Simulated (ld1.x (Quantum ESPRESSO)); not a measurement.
# Potassium: generating and testing a TM potential

Do these settings give a usable potential? It is generated, then checked for transferability, scattering, ghosts and hardness.

Program: ld1.x (Quantum ESPRESSO) 7.5. Reference atom: PBEsol, scalar-relativistic, spherical and spin-unpolarised. All values are calculated.

## Step 1: Starting point

The settings as typed:

- element: potassium (K, Z = 19)
- type: norm-conserving Troullier–Martins (Kleinman–Bylander form)
- frozen core: [Ar]
- valence charge: 1
- reference configuration: 4s0.75 4p0.25
- partial waves: 4s (bound): rc 3.30 bohr; 4p (bound): rc 3.25 bohr; 3d channel at 0.25 Ry: rc 3.25 bohr
- local potential: the d channel
- core correction: Bessel-smoothed model core, default radius (core density twice the valence density)

## Step 2: Generating the potential

The input, K.in:

```
 &input
   title='K', zed=19., rel=1, dft='PBESOL', iswitch=3,
   config='[Ar] 3d-2 4s0.75 4p0.25',
   nld=3, rlderiv=3.60, eminld=-2.0, emaxld=5.0, deld=0.02
 /
 &inputp
   pseudotype=2, tm=.true., lloc=2,
   nlcc=.true., new_core_ps=.true.,
   file_pseudopw='K.UPF', file_wfcaegen='ae.wfc', file_wfcncgen='nc.wfc', file_beta='beta', file_chi='chi'
 /
3
4S  1  0   0.75   0.00  3.30  3.30  0.0
4P  2  1   0.25   0.00  3.25  3.25  0.0
3D  3  2  -2.00   0.25  3.25  3.25  0.0
 &test
   configts(1)='4s0.75 4p0.25'
 /
```

On the command line:

```
$ ld1.x < K.in > K.out
```

What the program wrote to K.out (without the banner and most projector matrices):

```text
     Program LD1 v.7.5
     --------------------------- All-electron run ----------------------------

     K
     scalar relativistic calculation

     atomic number is 19.00
     dft =PBESOL   lsd =0 sic =0 latt =0  beta=0.20 tr2=1.0E-14
     Exchange-correlation= PBESOL
                           (   1   4  10   8   0   0   0)
     mesh =1165 r(mesh) = 100.03909 a.u. xmin = -7.00 dx = 0.01250
     1 Ry =  13.60569312 eV, c = 137.03599908

     n l     nl                  e(Ry)          e(Ha)          e(eV)
     1 0     1S 1( 2.00)      -258.5390      -129.2695     -3517.6018
     2 0     2S 1( 2.00)       -25.9634       -12.9817      -353.2500
     2 1     2P 1( 6.00)       -20.6009       -10.3004      -280.2891
     3 0     3S 1( 2.00)        -2.6204        -1.3102       -35.6526
     3 1     3P 1( 6.00)        -1.4095        -0.7048       -19.1775
     4 0     4S 1( 0.75)        -0.1817        -0.0908        -2.4719
     4 1     4P 1( 0.25)        -0.0707        -0.0354        -0.9626

     final scf error:  4.4E-15 reached in  26 iterations

     Etot =   -1202.542564 Ry,    -601.271282 Ha,  -16361.425096 eV

     Ekin =    1209.564512 Ry,     604.782256 Ha,   16456.963565 eV
     Encl =   -2863.083582 Ry,   -1431.541791 Ha,  -38954.236597 eV
     Eh   =     516.018964 Ry,     258.009482 Ha,    7020.795666 eV
     Exc  =     -65.042458 Ry,     -32.521229 Ha,    -884.947730 eV

     normalization and overlap integrals

     s(1S/1S) =  1.000000  <r> =   0.0811  <r2> =    0.0089  r(max) =   0.0533
     s(2S/2S) =  1.000000  <r> =   0.3881  <r2> =    0.1786  r(max) =   0.3184
     s(2P/2P) =  1.000000  <r> =   0.3508  <r2> =    0.1527  r(max) =   0.2640
     s(3S/3S) =  1.000000  <r> =   1.2694  <r2> =    1.8670  r(max) =   1.0839
     s(3P/3P) =  1.000000  <r> =   1.4338  <r2> =    2.4452  r(max) =   1.1538
     s(4S/4S) =  1.000000  <r> =   5.0211  <r2> =   29.1314  r(max) =   4.1810
     s(4P/4P) =  1.000000  <r> =   7.0436  <r2> =   57.6392  r(max) =   5.7867

     ------------------------ End of All-electron run ------------------------

     --------------------- Generating NC pseudopotential ---------------------

      Generating local pot.: lloc=2, matching radius rcloc =   3.2500

      Computing core charge for nlcc:

       r > 3.06 : true rho core
      Core charge pseudized with two Bessel functions
      Integrated core pseudo-charge :   3.06

      Wfc   4S  rcut= 3.339  Using Troullier-Martins method

      Wfc   4P  rcut= 3.256  Using Troullier-Martins method

     ------------------- End of pseudopotential generation -------------------

     [... the all-electron block is printed once more ...]


     Computing logarithmic derivative in   3.62129
     Computing logarithmic derivative in   3.62129
     Computing the partial wave expansion
     R is outside the sphere for l=    0 j= 0.00
     R is outside the sphere for l=    1 j= 0.00
       no projector for channel:   2

     ---------------------- Testing the pseudopotential ----------------------

     K
     scalar relativistic calculation

     atomic number is 19.00   valence charge is  1.00
     dft =PBESOL   lsd =0 sic =0 latt =0  beta=0.20 tr2=1.0E-14
     mesh =1165 r(mesh) = 100.03909 xmin = -7.00 dx = 0.01250

     n l     nl             e AE (Ry)        e PS (Ry)    De AE-PS (Ry)
     1 0     4S   1( 0.75)       -0.18168       -0.18168        0.00000
     2 1     4P   1( 0.25)       -0.07075       -0.07075       -0.00000

     eps = 1.4E-16  iter =  3

     Etot =   -1202.542564 Ry,    -601.271282 Ha,  -16361.425096 eV
     Etotps =    -2.190046 Ry,      -1.095023 Ha,     -29.797093 eV

     Ekin =       0.104072 Ry,       0.052036 Ha,       1.415972 eV
     Encl =      -0.450376 Ry,      -0.225188 Ha,      -6.127682 eV
     Ehrt =       0.164240 Ry,       0.082120 Ha,       2.234605 eV
     Ecxc =      -2.102587 Ry,      -1.051293 Ha,     -28.607148 eV
     (Ecc =      -1.907290 Ry,      -0.953645 Ha,     -25.950002 eV)
     Epseu=       0.094604 Ry,       0.047302 Ha,       1.287159 eV

     ---------------------- End of pseudopotential test ----------------------
```

Wall time 0.57 s (1 thread of Neoverse-V2, shared host). (Generation and the later configuration tests together.)

Partial waves on a coarse radial grid (AE all-electron, PS pseudo):

```csv
r (bohr),4p AE,4p PS,4s AE,4s PS
0.165,0.0680,0.0028,0.0685,0.0091
0.330,0.0463,0.0107,0.0944,0.0185
0.495,-0.0222,0.0225,-0.0188,0.0287
0.660,-0.0828,0.0367,-0.1274,0.0399
0.825,-0.1194,0.0512,-0.1851,0.0525
0.990,-0.1319,0.0643,-0.1916,0.0671
1.155,-0.1255,0.0750,-0.1605,0.0839
1.320,-0.1061,0.0829,-0.1065,0.1035
1.485,-0.0786,0.0886,-0.0412,0.1262
1.650,-0.0464,0.0930,0.0277,0.1521
1.815,-0.0122,0.0974,0.0950,0.1811
1.980,0.0226,0.1031,0.1578,0.2130
2.145,0.0567,0.1113,0.2147,0.2469
2.310,0.0896,0.1227,0.2649,0.2817
2.475,0.1209,0.1382,0.3085,0.3160
2.640,0.1504,0.1576,0.3457,0.3485
2.805,0.1781,0.1801,0.3770,0.3777
2.970,0.2039,0.2041,0.4028,0.4029
3.135,0.2278,0.2279,0.4239,0.4239
3.300,0.2501,0.2501,0.4406,0.4406
3.465,0.2708,0.2708,0.4537,0.4537
3.630,0.2900,0.2900,0.4635,0.4635
3.795,0.3077,0.3077,0.4706,0.4706
3.960,0.3240,0.3240,0.4750,0.4750
4.125,0.3388,0.3388,0.4771,0.4771
4.290,0.3520,0.3520,0.4769,0.4769
```

## Step 3: Testing the new file in other configurations

The input, K.test.in:

```
 &input
   title='K', zed=19., rel=1, dft='PBESOL', iswitch=2,
   config='[Ar] 3d-2 4s0.75 4p0.25'
 /
 &test
   file_pseudo='K.UPF', nconf=4,
   configts(1)='4s0.75 4p0.25',
   configts(2)='4s1 4p0',
   configts(3)='4s0.5 4p0',
   configts(4)='4s0 4p1'
 /
```

On the command line:

```
$ ld1.x < K.test.in > K.test.out
```

K.test.out, the pseudopotential blocks, each with the warnings that came before it:

```text
     ---------------------- Testing the pseudopotential ----------------------

     K
     scalar relativistic calculation

     atomic number is 19.00   valence charge is  1.00
     dft =PBESOL   lsd =0 sic =0 latt =0  beta=0.20 tr2=1.0E-14
     mesh =1165 r(mesh) = 100.03909 xmin = -7.00 dx = 0.01250

     n l     nl             e AE (Ry)        e PS (Ry)    De AE-PS (Ry)
     1 0     4S   1( 0.75)       -0.18168       -0.18168        0.00000
     2 1     4P   1( 0.25)       -0.07075       -0.07075       -0.00000

     eps = 1.6E-15  iter =  4

     Etot =   -1202.542564 Ry,    -601.271282 Ha,  -16361.425096 eV
     Etotps =    -2.190046 Ry,      -1.095023 Ha,     -29.797094 eV

     Ekin =       0.104072 Ry,       0.052036 Ha,       1.415971 eV
     Encl =      -0.450376 Ry,      -0.225188 Ha,      -6.127682 eV
     Ehrt =       0.164240 Ry,       0.082120 Ha,       2.234605 eV
     Ecxc =      -2.102587 Ry,      -1.051293 Ha,     -28.607148 eV
     (Ecc =      -1.907290 Ry,      -0.953645 Ha,     -25.950002 eV)
     Epseu=       0.094604 Ry,       0.047302 Ha,       1.287159 eV

     ---------------------- End of pseudopotential test ----------------------

     Warning: n=2, l=1 expected 0 nodes, found 1
     ---------------------- Testing the pseudopotential ----------------------

     K
     scalar relativistic calculation

     atomic number is 19.00   valence charge is  1.00
     dft =PBESOL   lsd =0 sic =0 latt =0  beta=0.20 tr2=1.0E-14
     mesh =1165 r(mesh) = 100.03909 xmin = -7.00 dx = 0.01250

     n l     nl             e AE (Ry)        e PS (Ry)    De AE-PS (Ry)
     1 0     4S   1( 1.00)       -0.16913       -0.16904       -0.00009
     2 1     4P   1( 0.00)       -0.05841       -0.05841        0.00000

     eps = 6.6E-16  iter =  6

     Etot =   -1202.570258 Ry,    -601.285129 Ha,  -16361.801890 eV
     Etotps =    -2.217725 Ry,      -1.108862 Ha,     -30.173686 eV
     dEtot_ae =      -0.027694 Ry
     dEtot_ps =      -0.027679 Ry,   Delta E=      -0.000015 Ry

     Ekin =       0.097773 Ry,       0.048887 Ha,       1.330276 eV
     Encl =      -0.480750 Ry,      -0.240375 Ha,      -6.540938 eV
     Ehrt =       0.179476 Ry,       0.089738 Ha,       2.441893 eV
     Ecxc =      -2.122530 Ry,      -1.061265 Ha,     -28.878494 eV
     (Ecc =      -1.907290 Ry,      -0.953645 Ha,     -25.950002 eV)
     Epseu=       0.108306 Ry,       0.054153 Ha,       1.473577 eV

     ---------------------- End of pseudopotential test ----------------------

     ---------------------- Testing the pseudopotential ----------------------

     K
     scalar relativistic calculation

     atomic number is 19.00   valence charge is  1.00
     dft =PBESOL   lsd =0 sic =0 latt =0  beta=0.20 tr2=1.0E-14
     mesh =1165 r(mesh) = 100.03909 xmin = -7.00 dx = 0.01250

     n l     nl             e AE (Ry)        e PS (Ry)    De AE-PS (Ry)
     1 0     4S   1( 0.50)       -0.30858       -0.30877        0.00019
     2 1     4P   1( 0.00)       -0.17176       -0.17176        0.00000

     eps = 5.0E-15  iter =  4

     Etot =   -1202.451145 Ry,    -601.225572 Ha,  -16360.181272 eV
     Etotps =    -2.098605 Ry,      -1.049302 Ha,     -28.552970 eV
     dEtot_ae =       0.091419 Ry
     dEtot_ps =       0.091441 Ry,   Delta E=      -0.000022 Ry

     Ekin =       0.060241 Ry,       0.030120 Ha,       0.819615 eV
     Encl =      -0.263658 Ry,      -0.131829 Ha,      -3.587245 eV
     Ehrt =       0.049142 Ry,       0.024571 Ha,       0.668611 eV
     Ecxc =      -2.017517 Ry,      -1.008758 Ha,     -27.449712 eV
     (Ecc =      -1.907290 Ry,      -0.953645 Ha,     -25.950002 eV)
     Epseu=       0.073187 Ry,       0.036594 Ha,       0.995761 eV

     ---------------------- End of pseudopotential test ----------------------

     BEWARE! Errors in PS-KS equations
     ---------------------- Testing the pseudopotential ----------------------

     K
     scalar relativistic calculation

     atomic number is 19.00   valence charge is  1.00
     dft =PBESOL   lsd =0 sic =0 latt =0  beta=0.20 tr2=1.0E-14
     mesh =1165 r(mesh) = 100.03909 xmin = -7.00 dx = 0.01250

     n l     nl             e AE (Ry)        e PS (Ry)    De AE-PS (Ry)
     1 0     4S   1( 0.00)       -0.21396       -0.27815        0.06419  !
     2 1     4P   1( 1.00)       -0.10042       -0.10042        0.00000

     eps = 3.2E-30  iter =  3

     Etot =   -1202.458727 Ry,    -601.229363 Ha,  -16360.284430 eV
     Etotps =    -2.007711 Ry,      -1.003855 Ha,     -27.316300 eV
     dEtot_ae =       0.083837 Ry
     dEtot_ps =       0.182335 Ry,   Delta E=      -0.098498 Ry

     Ekin =      -0.100421 Ry,      -0.050211 Ha,      -1.366298 eV
     Encl =       0.000000 Ry,       0.000000 Ha,       0.000000 eV
     Ehrt =       0.000000 Ry,       0.000000 Ha,       0.000000 eV
     Ecxc =      -1.907290 Ry,      -0.953645 Ha,     -25.950002 eV
     (Ecc =      -1.907290 Ry,      -0.953645 Ha,     -25.950002 eV)

     ---------------------- End of pseudopotential test ----------------------
```

1 test gave no usable energy difference (4s0 4p1).

Excitation and ionisation energies from 4s0.75 4p0.25, with the error of the potential. A star marks tests that logged a warning.

```tsv
valence configuration	charge	ΔE all-electron (eV)	error AE − PS (meV)
4s1 4p0 *	0	-0.377	-0.2
4s0.5 4p0	+0.5	1.244	-0.3
```

## Step 4: Logarithmic derivatives

Taken from the files of the generation run. The phase is arctan(r·u′/u) with u = r·R, unwrapped, with energies in Ry. A pole is an energy at which the radial function vanishes at the test radius. The pseudo phase is shifted by a multiple of π to meet the all-electron one at the reference energy. Levels narrower than the energy grid can be missing from the poles. Where the grid stepped over a known ghost or core level, its pole and its step of π were put in at the level's energy. The last column is the largest difference on the grid between −1 and +1 Ry.

| channel | radius (bohr) | reference (Ry) | poles AE | poles PS | window around the reference with phases within 0.05 rad (Ry) | largest difference near zero (rad) |
| --- | --- | --- | --- | --- | --- | --- |
| s | 3.62 | -0.18 | 1.11 | -1.85, 1.03, 4.13 | -1.8 to 1.7 | 0.014 |
| p | 3.62 | -0.07 | -1.38, 1.71 | -0.09, 1.97 | -0.1 to 0.1 | 3.122 |
| d | 3.62 | 0.25 | 0.40, 2.74 | 0.40, 3.56 | 0.1 to 0.7 | 0.085 |

Phases (rad) along the scan:

```csv
E (Ry),p AE,p PS,d AE,d PS
-2.00,1.353,1.367,1.380,1.382
-1.52,1.209,1.336,1.354,1.356
-1.04,-1.813,1.288,1.311,1.315
-0.56,-1.919,1.197,1.224,1.233
-0.08,-2.170,-2.168,0.807,0.843
0.40,-3.427,-3.169,-1.575,-1.568
0.88,-4.426,-4.310,-1.958,-1.873
1.36,-4.637,-4.578,-3.337,-2.394
1.84,-4.734,-4.690,-4.438,-4.001
2.32,-4.812,-4.769,-4.631,-4.471
2.80,-4.911,-4.858,-4.722,-4.609
3.28,-5.149,-5.054,-4.796,-4.681
3.76,-6.557,-6.472,-4.896,-4.733
4.24,-7.528,-7.572,-5.165,-4.782
4.72,-7.703,-7.732,-6.940,-4.845
```

## Step 5: Plane-wave convergence, by spherical Bessel functions

This step uses the generator's waves and projectors in a separate script. Basis: spherical Bessel functions vanishing at 20 bohr, q² up to the cutoff; potential fixed at the reference.

All-electron valence levels (Ry): 4s -0.1817, 4p -0.0707. The lowest levels of each channel (Ry) by cutoff; the last column sums, over occupied levels, occupation times the distance from the level at 400 Ry. A positive value at high cutoff is not a bound level.

```csv
cutoff (Ry),s #1,s #2,p #1,p #2,d #1,f #1,Σ f·Δε (mRy)
6,-0.6393,-0.1812,-0.0705,0.0409,0.0110,0.0751,0.9
8,-1.3800,-0.1822,-0.0706,0.0408,0.0090,0.0751,0.1
10,-1.6523,-0.1823,-0.0706,0.0400,0.0070,0.0751,0.0
400,-1.8439,-0.1823,-0.0868,-0.0707,0.0020,0.0750,0.0
```

The sum stays within 10 mRy from 6 Ry or less and within 1 mRy from 6 Ry or less. The sum leaves out empty levels, which can need more. Ghost test: ghost states, bound below the all-electron valence or empty levels of the same l: s at -25.1 eV, p at -1.18 eV.

## Step 6: What came out

| quantity | value |
| --- | --- |
| cutoffs for 10 and 1 mRy, occupied levels | 6 Ry or less and 6 Ry or less |
| bound ghosts | s at -25.09 eV, p at -1.18 eV |
| largest test error (AE − PS) | -0.3 meV, for 4s0.5 4p0 (1 test unsolved) |
| largest phase difference near zero energy, channels read | 3.122 rad |

**Reading.** It has a bound ghost (s, p), a state that the atom doesn't have, and that rules the file out. The worst unpolarised test, 4s0.5 4p0, is off by 0.3 meV on 1.2 eV; by total energies transferability rates as very good where solved. Atomic tests can pass in spite of a ghost, since they solve only for the levels asked. Of the tests 1 gave no usable energy difference, which is a warning in itself. It counts as soft on the atom at that tolerance, with 6 Ry or less needed at the looser tolerance. The slowest occupied level is 4s: taken alone it needs 8 Ry to come within 1 mRy, against 6 Ry or less for 4p. Of the channels read, p scatters worst near zero energy, by up to 3.12 rad. A step near π is an extra or missing state, not a misfit of shape. The pseudo curves have poles with no partner nearby in the atom's: s at -1.85 Ry, p at -0.09 Ry. All of this concerns the isolated atom, not yet a solid.
